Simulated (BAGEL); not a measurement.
# GaHSCl (SMILES [SH][Ga][Cl]): ROHF/cc-pVDZ (density fitting with qzvpp-jkfit)

Aim: the energy change on altering one bond length of GaHSCl at ROHF/cc-pVDZ (density fitting with qzvpp-jkfit), from 2 runs. 

The results are computed with BAGEL 1.2.2.

2 further runs of the same task are left out: 2 that didn't finish.

**1. The system as given**

GaHSCl: 4 atoms, total charge 0, spin state doublet. SMILES: `[SH][Ga][Cl]`. The coordinates come from a PBE0-D4/def2-TZVP relaxation.

Bond lengths: S1–Ga2 2.233 Å, Ga2–Cl3 2.170 Å, S1–H4 1.346 Å. Angles: S1–Ga2–Cl3 116.7°, Ga2–S1–H4 90.9°.

**2. The energy at ROHF/cc-pVDZ (density fitting with qzvpp-jkfit)**

Input file job.json:

```json
{ "bagel" : [

{
  "title" : "molecule",
  "basis" : "cc-pvdz.json",
  "df_basis" : "qzvpp-jkfit",
  "angstrom" : true,
  "geometry" : [
    { "atom" : "S", "xyz" : [   -1.045400,    0.685400,   -0.952900 ] },
    { "atom" : "Ga", "xyz" : [    0.031200,   -1.171000,   -0.334800 ] },
    { "atom" : "Cl", "xyz" : [    1.459900,   -0.975000,    1.287000 ] },
    { "atom" : "H", "xyz" : [   -0.390100,    1.400400,   -0.019500 ] }
  ]
},
{ "title" : "rohf", "nopen" : 1 },
{ "title" : "print", "file" : "orbitals.molden", "orbitals" : true }

]}
```

The basis set cc-pVDZ is read from a file made from the Basis Set Exchange's data (not shown).

Run with:

```console
$ BAGEL_NUM_THREADS=1 BAGEL job.json > job.out
```

What it wrote:

```text
* using 1 threads per process

  ===============================================================
  ===============================================================

  *** Geometry ***

  { "atom" : "S", "xyz" : [     -1.975520,      1.295218,     -1.800720 ] },
  { "atom" : "Ga", "xyz" : [      0.058959,     -2.212869,     -0.632680 ] },
  { "atom" : "Cl", "xyz" : [      2.758811,     -1.842483,      2.432078 ] },
  { "atom" : "H", "xyz" : [     -0.737182,      2.646372,     -0.036850 ] },

  Number of auxiliary basis functions:      540

  Since a DF basis is specified, we compute 2- and 3-index integrals:
    o Being stored without compression. Storage requirement is 0.020 GB

  Number of basis functions:       68
  Number of electrons      :       65

    * METHOD: MOLECULE                             0.25

  *** Open-shell HF ***

  === Nuclear Repulsion ===
   299.7119789370

      * DIIS with orbital gradients will be used.

  === ROHF iteration (cc-pvdz.json) ===
      0      -2780.83622934          0.01348707           0.15
      1      -2780.89548888          0.00641889           0.15
      2      -2780.90768158          0.00294779           0.16
      3      -2780.91094767          0.00127313           0.15
      4      -2780.91240466          0.00038871           0.15
      5      -2780.91268246          0.00012322           0.15
      6      -2780.91273624          0.00002635           0.15
      7      -2780.91274502          0.00000792           0.14
      8      -2780.91274775          0.00000299           0.15
      9      -2780.91274837          0.00000093           0.14
     10      -2780.91274844          0.00000037           0.15
     11      -2780.91274842          0.00000011           0.14
     12      -2780.91274842          0.00000005           0.14
     13      -2780.91274842          0.00000002           0.15
     14      -2780.91274842          0.00000001           0.15
    * SCF iteration converged.

    * S^2 (ROHF) is 0.7500

    * Permanent dipole moment:
           (    0.220526,     0.305694,     0.333014) a.u.

    * METHOD: ROHF                                 2.41

    * METHOD: PRINT                                0.01

  ===============================================================
```

Wall time 3 s (1 thread of Arm Neoverse V2, shared host); peak memory 0.11 GiB.

**3. The distorted shape, same level**

Input file input.json:

```json
{ "bagel": [

{
  "title": "molecule",
  "basis": "cc-pvdz.json",
  "df_basis": "qzvpp-jkfit",
  "angstrom": "true",
  "geometry": [
    { "atom": "S", "xyz": [      -1.259674,       0.656004,      -1.196134 ] },
    { "atom": "Ga", "xyz": [      -0.183074,      -1.200396,      -0.578034 ] },
    { "atom": "Cl", "xyz": [       1.459900,      -0.975000,       1.287000 ] },
    { "atom": "H", "xyz": [      -0.604374,       1.371004,      -0.262734 ] }
  ]
},

{
  "title": "rohf",
  "nopen": 1
},

{
  "title": "print",
  "file": "orbitals.molden",
  "orbitals": "true"
}

]}
```

The basis set cc-pVDZ is read from a file made from the Basis Set Exchange's data (not shown).

Run with:

```console
$ BAGEL_NUM_THREADS=1 BAGEL input.json > input.out
```

What it wrote:

```text
* using 1 threads per process

  ===============================================================
  ===============================================================

  *** Geometry ***

  { "atom" : "S", "xyz" : [     -2.380439,      1.239668,     -2.260366 ] },
  { "atom" : "Ga", "xyz" : [     -0.345960,     -2.268420,     -1.092326 ] },
  { "atom" : "Cl", "xyz" : [      2.758811,     -1.842483,      2.432078 ] },
  { "atom" : "H", "xyz" : [     -1.142101,      2.590822,     -0.496495 ] },

  Number of auxiliary basis functions:      540

  Since a DF basis is specified, we compute 2- and 3-index integrals:
    o Being stored without compression. Storage requirement is 0.020 GB

  Number of basis functions:       68
  Number of electrons      :       65

    * METHOD: MOLECULE                             0.24

  *** Open-shell HF ***

  === Nuclear Repulsion ===
   280.1286617042

      * DIIS with orbital gradients will be used.

  === ROHF iteration (cc-pvdz.json) ===
      0      -2780.80615953          0.01472653           0.15
      1      -2780.87422701          0.00723308           0.15
      2      -2780.88940370          0.00353541           0.15
      3      -2780.89390312          0.00142402           0.16
      4      -2780.89602293          0.00054676           0.15
      5      -2780.89648814          0.00015672           0.15
      6      -2780.89659588          0.00003607           0.15
      7      -2780.89661179          0.00001332           0.15
      8      -2780.89661563          0.00000420           0.14
      9      -2780.89661707          0.00000143           0.15
     10      -2780.89661720          0.00000060           0.15
     11      -2780.89661720          0.00000021           0.15
     12      -2780.89661721          0.00000011           0.15
     13      -2780.89661721          0.00000005           0.15
     14      -2780.89661722          0.00000002           0.15
     15      -2780.89661722          0.00000001           0.15
    * SCF iteration converged.

    * S^2 (ROHF) is 0.7500

    * Permanent dipole moment:
           (    0.791268,     0.271896,     0.947109) a.u.

    * METHOD: ROHF                                 2.55

    * METHOD: PRINT                                0.01

  ===============================================================
```

Wall time 3.3 s (1 thread of Arm Neoverse V2, shared host); peak memory 0.11 GiB.

**4. What came out**

Level: ROHF/cc-pVDZ (density fitting with qzvpp-jkfit).

| quantity | value |
| --- | --- |
| first shape: total energy | -2780.91275 Eh |
| first shape: dipole moment | 1.28 D |
| first shape: ⟨S²⟩ | 0.750 |
| distorted shape: total energy | -2780.89662 Eh |
| distorted shape: dipole moment | 3.21 D |
| distorted shape: ⟨S²⟩ | 0.750 |
| energy change with the Ga2–Cl3 bond stretched from 2.170 to 2.496 Å | 0.439 eV |

What this shows: With the Ga2–Cl3 bond stretched from 2.170 to 2.496 Å the energy rises by 0.44 eV (10.1 kcal/mol). The first shape isn't relaxed at this level, so the change isn't measured from a minimum.
